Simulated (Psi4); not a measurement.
# C4F6 (hexafluoro-1,3-butadiene): PBE0/def2-SVP, part 2 of 2

Psi4 1.11. Earlier steps stand in the parts before.

**3. The doublet cation, same level**

Input file job.dat:

```
memory 2200 mb

molecule system {
  1 2
  F
  C 1 1.304684
  F 2 1.305356 1 112.32866
  C 2 1.330511 1 123.67031 3 179.26539
  F 4 1.337332 2 118.08758 1 3.42678
  C 4 1.448645 2 125.05458 1 -174.60949
  F 6 1.337337 4 116.83114 2 32.77256
  C 6 1.330504 7 118.08561 4 -178.19974
  F 8 1.305364 6 123.99728 7 -177.39507
  F 8 1.304674 9 112.32817 6 179.25987
  symmetry c1
  no_reorient
  no_com
}

set {
  basis                def2-SVP
  reference            uks
  puream               true
  e_convergence        1e-09
  d_convergence        1e-08
  scf_type             pk
  dft_radial_points    99
  dft_spherical_points 590
  maxiter              100
}

e_tot = energy("pbe0")
```

On the command line:

```
$ psi4 -n 1 job.dat job.out
```

job.out:

```text
Psi4 1.11 release

   => Loading Basis Set <=

    Name: DEF2-SVP
    Role: ORBITAL
    Keyword: BASIS

         ---------------------------------------------------------
                                   SCF
                              UKS Reference
                        1 Threads,   2098 MiB Core
         ---------------------------------------------------------

  ==> Geometry <==

    Molecular point group: c1
    Full point group: C1

    Geometry (in Angstrom), charge = 1, multiplicity = 2:

       Center              X                  Y                   Z               Mass
    ------------   -----------------  -----------------  -----------------  -----------------
         F            0.087208929561    -1.075153118442    -2.777740845645    18.998403162730
         C            0.087208929561    -1.075153118442    -1.473056845645    12.000000000000
         F            0.087208929561    -2.282633257131    -0.977127413761    18.998403162730
         C            0.101405719457     0.032062371929    -0.735403925798    12.000000000000
         F            0.045979255096     1.209830768565    -1.366471583945    18.998403162730
         C            0.213287057206     0.068534493274     0.708453645659    12.000000000000
         F            0.944693807740    -0.893186004938     1.281697136821    18.998403162730
         C           -0.322249066758     1.000020834682     1.493167064504    12.000000000000
         F           -1.094396703002     1.960755887794     1.063339938718    18.998403162730
         F           -0.121005377500     1.064301478823     2.780623169619    18.998403162730

  Running in c1 symmetry.

  Rotational constants: A =      0.07974  B =      0.02798  C =      0.02190 [cm^-1]
  Rotational constants: A =   2390.50673  B =    838.80941  C =    656.54166 [MHz]
  Nuclear repulsion =  564.449344979433818

  Charge       = 1
  Multiplicity = 2
  Electrons    = 77
  Nalpha       = 39
  Nbeta        = 38

  ==> Algorithm <==

  SCF Algorithm Type is PK.
  DIIS enabled.
  MOM disabled.
  Fractional occupation disabled.
  Guess Type is SAD.
  Energy threshold   = 1.00e-09
  Density threshold  = 1.00e-08
  Integral threshold = 1.00e-12

  ==> Primary Basis <==

  Basis Set: DEF2-SVP
    Blend: DEF2-SVP
    Number of shells: 60
    Number of basis functions: 140
    Number of Cartesian functions: 150
    Spherical Harmonics?: true
    Max angular momentum: 2

  ==> DFT Potential <==

   => LibXC <=

    Version 7.1.2

   => Composite Functional: PBE0 <=

    PBE0 Hyb-GGA Exchange-Correlation Functional

    Deriv               =              1
    GGA                 =           TRUE
    Meta                =          FALSE

    Exchange Hybrid     =           TRUE
    MP2 Hybrid          =          FALSE

   => Exchange Functionals <=

    0.7500   Perdew, Burke & Ernzerhof

   => Exact (HF) Exchange <=

    0.2500               HF

   => Correlation Functionals <=

    1.0000   Perdew, Burke & Ernzerhof

   => LibXC Density Thresholds  <==

    XC_HYB_GGA_XC_PBEH:  1.00E-15

   => Molecular Quadrature <=

    Radial Scheme          =       TREUTLER
    Pruning Scheme         =           NONE
    Nuclear Scheme         =       TREUTLER

    Blocking Scheme        =         OCTREE
    BS radius alpha        =              1
    Pruning alpha          =              1
    Radial Points          =             99
    Spherical Points       =            590
    Total Points           =         548540
    Total Blocks           =           3877
    Max Points             =            256
    Max Functions          =            125
    Weights Tolerance      =       1.00E-15

  ==> Integral Setup <==

  Using in-core PK algorithm.
   Calculation information:
      Number of atoms:                  10
      Number of AO shells:              60
      Number of primitives:            120
      Number of atomic orbitals:       150
      Number of basis functions:       140

      Integral cutoff                 1.00e-12
      Number of threads:                 1

  Performing in-core PK
  Using 97426770 doubles for integral storage.
  We computed 1119608 shell quartets total.
  Whereas there are 1675365 unique shell quartets.

  ==> DiskJK: Disk-Based J/K Matrices <==

    J tasked:                  Yes
    K tasked:                  Yes
    wK tasked:                  No
    Memory [MiB]:             1416
    Schwarz Cutoff:          1E-12

  Cached 10.0% of DFT collocation blocks in 0.139 [GiB].

  Minimum eigenvalue in the overlap matrix is 1.3837794752E-03.
  Reciprocal condition number of the overlap matrix is 2.8486694905E-04.
    Using symmetric orthogonalization.

  ==> Pre-Iterations <==

  SCF Guess: Superposition of Atomic Densities via on-the-fly atomic UHF (no occupation information).

   -------------------------
    Irrep   Nso     Nmo
   -------------------------
     A        140     140
   -------------------------
    Total     140     140
   -------------------------

  ==> Iterations <==

                        Total Energy        Delta E     RMS |[F,P]|

   @UKS iter SAD:  -750.01904804382343   -7.50019e+02   0.00000e+00
   @UKS iter   1:  -749.67144458838845    3.47603e-01   2.96986e-03 DIIS/ADIIS
   @UKS iter   2:  -749.65438605864938    1.70585e-02   3.28675e-03 DIIS/ADIIS
   @UKS iter   3:  -749.73420649188722   -7.98204e-02   5.45316e-04 DIIS/ADIIS
   @UKS iter   4:  -749.73656434471241   -2.35785e-03   1.20318e-04 DIIS/ADIIS
   @UKS iter   5:  -749.73668021200717   -1.15867e-04   7.21573e-05 DIIS
   @UKS iter   6:  -749.73673584292305   -5.56309e-05   1.42635e-05 DIIS
   @UKS iter   7:  -749.73674342285528   -7.57993e-06   7.94707e-06 DIIS
   @UKS iter   8:  -749.73674534984104   -1.92699e-06   6.63055e-06 DIIS
   @UKS iter   9:  -749.73674579951819   -4.49677e-07   7.36083e-07 DIIS
   @UKS iter  10:  -749.73674580907357   -9.55538e-09   2.78251e-07 DIIS
   @UKS iter  11:  -749.73674580961938   -5.45811e-10   1.86704e-07 DIIS
   @UKS iter  12:  -749.73674580990496   -2.85581e-10   3.18835e-08 DIIS
   @UKS iter  13:  -749.73674580992213   -1.71667e-11   6.19278e-09 DIIS
  Energy and wave function converged.

  ==> Post-Iterations <==

   Electrons on quadrature grid:
      Nalpha   =   39.0000003632 ; deviation = 3.632e-07
      Nbeta    =   38.0000002931 ; deviation = 2.931e-07
      Ntotal   =   77.0000006564 ; deviation = 6.564e-07

   @Spin Contamination Metric:   8.444434693E-03
   @S^2 Expected:                7.500000000E-01
   @S^2 Observed:                7.584444347E-01
   @S   Expected:                5.000000000E-01
   @S   Observed:                5.000000000E-01

    Orbital Energies [Eh]
    ---------------------

    Alpha Occupied:

       1A    -25.076095     2A    -25.076044     3A    -25.072439
       4A    -25.072438     5A    -25.048658     6A    -25.048654
       7A    -10.698075     8A    -10.698039     9A    -10.618379
      10A    -10.618111    11A     -1.571739    12A     -1.570619
      13A     -1.510513    14A     -1.508534    15A     -1.503154
      16A     -1.495963    17A     -1.126407    18A     -1.075868
      19A     -0.941164    20A     -0.902333    21A     -0.879985
      22A     -0.864782    23A     -0.848171    24A     -0.832569
      25A     -0.820037    26A     -0.811315    27A     -0.794755
      28A     -0.745880    29A     -0.728079    30A     -0.724670
      31A     -0.723041    32A     -0.717532    33A     -0.717432
      34A     -0.698986    35A     -0.691981    36A     -0.690472
      37A     -0.652543    38A     -0.572799    39A     -0.516441

    Alpha Virtual:

      40A     -0.289879    41A     -0.223850    42A     -0.162452
      43A     -0.115928    44A     -0.093003    45A     -0.089669
      46A     -0.033316    47A      0.027659    48A      0.113375
      49A      0.163679    50A      0.175517    51A      0.197927
      52A      0.206397    53A      0.227783    54A      0.242948
      55A      0.247075    56A      0.271395    57A      0.282034
      58A      0.289663    59A      0.359401    60A      0.379481
      61A      0.386503    62A      0.399483    63A      0.486136
      64A      0.486968    65A      0.554905    66A      0.590475
      67A      0.891552    68A      0.900593    69A      0.914160
      70A      0.914590    71A      0.930037    72A      0.949095
      73A      0.950389    74A      0.967417    75A      1.026796
      76A      1.035796    77A      1.086888    78A      1.116679
      79A      1.129410    80A      1.160549    81A      1.178865
      82A      1.188029    83A      1.199573    84A      1.218806
      85A      1.229420    86A      1.258999    87A      1.320845
      88A      1.332519    89A      1.382930    90A      1.435997
      91A      1.493160    92A      1.498430    93A      1.553052
      94A      1.581569    95A      1.639554    96A      1.639569
      97A      1.658350    98A      1.708371    99A      1.720383
     100A      1.728545   101A      1.793177   102A      1.808484
     103A      1.850804   104A      1.929081   105A      1.930082
     106A      2.088357   107A      2.124371   108A      2.215454
     109A      2.359968   110A      2.429062   111A      2.787576
     112A      2.788494   113A      2.794717   114A      2.795724
     115A      2.809618   116A      2.824041   117A      2.826092
     118A      2.828844   119A      2.838068   120A      2.849797
     121A      2.863904   122A      2.873550   123A      2.942464
     124A      2.952151   125A      3.024814   126A      3.031403
     127A      3.081446   128A      3.084903   129A      3.149469
     130A      3.156578   131A      3.203539   132A      3.210389
     133A      3.419290   134A      3.451391   135A      3.529172
     136A      3.577196   137A      3.596138   138A      3.626856
     139A      3.761863   140A      3.786190

    Beta Occupied:

       1A    -25.074031     2A    -25.073981     3A    -25.070197
       4A    -25.070196     5A    -25.047082     6A    -25.047078
       7A    -10.692955     8A    -10.692919     9A    -10.616116
      10A    -10.615821    11A     -1.566772    12A     -1.565680
      13A     -1.506483    14A     -1.504698    15A     -1.499023
      16A     -1.492079    17A     -1.114360    18A     -1.059391
      19A     -0.935562    20A     -0.898506    21A     -0.876603
      22A     -0.861575    23A     -0.844479    24A     -0.829692
      25A     -0.799808    26A     -0.793220    27A     -0.790705
      28A     -0.733307    29A     -0.722305    30A     -0.721945
      31A     -0.715726    32A     -0.702695    33A     -0.702079
      34A     -0.696182    35A     -0.689759    36A     -0.688480
      37A     -0.649634    38A     -0.541877

    Beta Virtual:

      39A     -0.421122    40A     -0.253044    41A     -0.210709
      42A     -0.139723    43A     -0.107674    44A     -0.080356
      45A     -0.079666    46A     -0.024284    47A      0.033245
      48A      0.121537    49A      0.169492    50A      0.179807
      51A      0.212061    52A      0.212646    53A      0.232563
      54A      0.250827    55A      0.259727    56A      0.277241
      57A      0.286205    58A      0.294140    59A      0.369304
      60A      0.385122    61A      0.391754    62A      0.404904
      63A      0.490035    64A      0.494008    65A      0.559714
      66A      0.593652    67A      0.897651    68A      0.904140
      69A      0.916022    70A      0.917637    71A      0.938036
      72A      0.955890    73A      0.958461    74A      0.978510
      75A      1.030071    76A      1.038950    77A      1.089825
      78A      1.118832    79A      1.131894    80A      1.165126
      81A      1.184234    82A      1.193982    83A      1.206078
      84A      1.222973    85A      1.235979    86A      1.264650
      87A      1.328206    88A      1.347218    89A      1.393244
      90A      1.446814    91A      1.495733    92A      1.502532
      93A      1.566997    94A      1.589989    95A      1.643856
      96A      1.646530    97A      1.664071    98A      1.718394
      99A      1.722502   100A      1.737896   101A      1.795963
     102A      1.811865   103A      1.865762   104A      1.934279
     105A      1.943251   106A      2.100593   107A      2.129095
     108A      2.221894   109A      2.363179   110A      2.431363
     111A      2.792496   112A      2.793417   113A      2.799969
     114A      2.800982   115A      2.814495   116A      2.828463
     117A      2.829909   118A      2.833979   119A      2.842736
     120A      2.853680   121A      2.867535   122A      2.877552
     123A      2.944440   124A      2.954110   125A      3.030844
     126A      3.037151   127A      3.088423   128A      3.092042
     129A      3.156762   130A      3.164443   131A      3.205155
     132A      3.212164   133A      3.421356   134A      3.453559
     135A      3.531612   136A      3.579725   137A      3.598704
     138A      3.629091   139A      3.764254   140A      3.788466

    Final Occupation by Irrep:
              A
    DOCC [    38 ]
    SOCC [     1 ]
    NA   [    39 ]
    NB   [    38 ]

  @UKS Final Energy:  -749.73674580992213

   => Energetics <=

    Nuclear Repulsion Energy =            564.4493449794338176
    One-Electron Energy =               -2143.6225652623661517
    Two-Electron Energy =                 892.5394919057093830
    DFT Exchange-Correlation Energy =     -63.1030174326992039
    Empirical Dispersion Energy =           0.0000000000000000
    VV10 Nonlocal Energy =                  0.0000000000000000
    Total Energy =                       -749.7367458099221267

  UHF NO Occupations:
  HONO-2 :   37  A 1.9999025
  HONO-1 :   38  A 1.9962211
  HONO-0 :   39  A 1.0000000
  LUNO+0 :   40  A 0.0037789
  LUNO+1 :   41  A 0.0000975
  LUNO+2 :   42  A 0.0000950
  LUNO+3 :   43  A 0.0000689

Computation Completed

Properties will be evaluated at   0.000000,   0.000000,   0.000000 [a0]

Properties computed using the SCF density matrix

 Multipole Moments:

 ------------------------------------------------------------------------------------
     Multipole            Electronic (a.u.)      Nuclear  (a.u.)        Total (a.u.)
 ------------------------------------------------------------------------------------

 L = 1.  Multiply by 2.5417464519 to convert [e a0] to [Debye]
 Dipole X            :         -0.1788013            0.0474612           -0.1313400
 Dipole Y            :         -0.0571632            0.0151731           -0.0419901
 Dipole Z            :          0.0152976           -0.0040757            0.0112220
 Magnitude           :                                                    0.1383449

 ------------------------------------------------------------------------------------

	total time  =         32 seconds =       0.53 minutes

    Psi4 run time: 0:00:32.07
```

Wall time 33 s (1 thread of Intel Xeon 6975P-C (Granite Rapids), shared host); peak memory 1.1 GiB.

**4. Summary of results**

This closing draws on all 2 parts.

Level: PBE0/def2-SVP.

```
                                          quantity          value
                        singlet C4F6: total energy  -750.07671 Eh
                       singlet C4F6: dipole moment         0.26 D
                         singlet C4F6: HOMO energy       -7.03 eV
                         singlet C4F6: LUMO energy       -0.91 eV
                       singlet C4F6: HOMO–LUMO gap        6.12 eV
                      doublet cation: total energy  -749.73675 Eh
doublet cation: HOMO energy (highest over α and β)      -14.05 eV
 doublet cation: LUMO energy (lowest over α and β)      -11.46 eV
                              doublet cation: ⟨S²⟩          0.758
vertical ionisation energy (to the doublet cation)       9.251 eV
```

In words: Removing an electron at fixed nuclei costs 9.25 eV (893 kJ/mol). The negative HOMO energy of the first species, 7.03 eV, lies 2.22 eV below that difference. Mulliken charges (singlet C4F6) run from -0.19 on F7 to +0.38 on C2; they depend strongly on the basis.
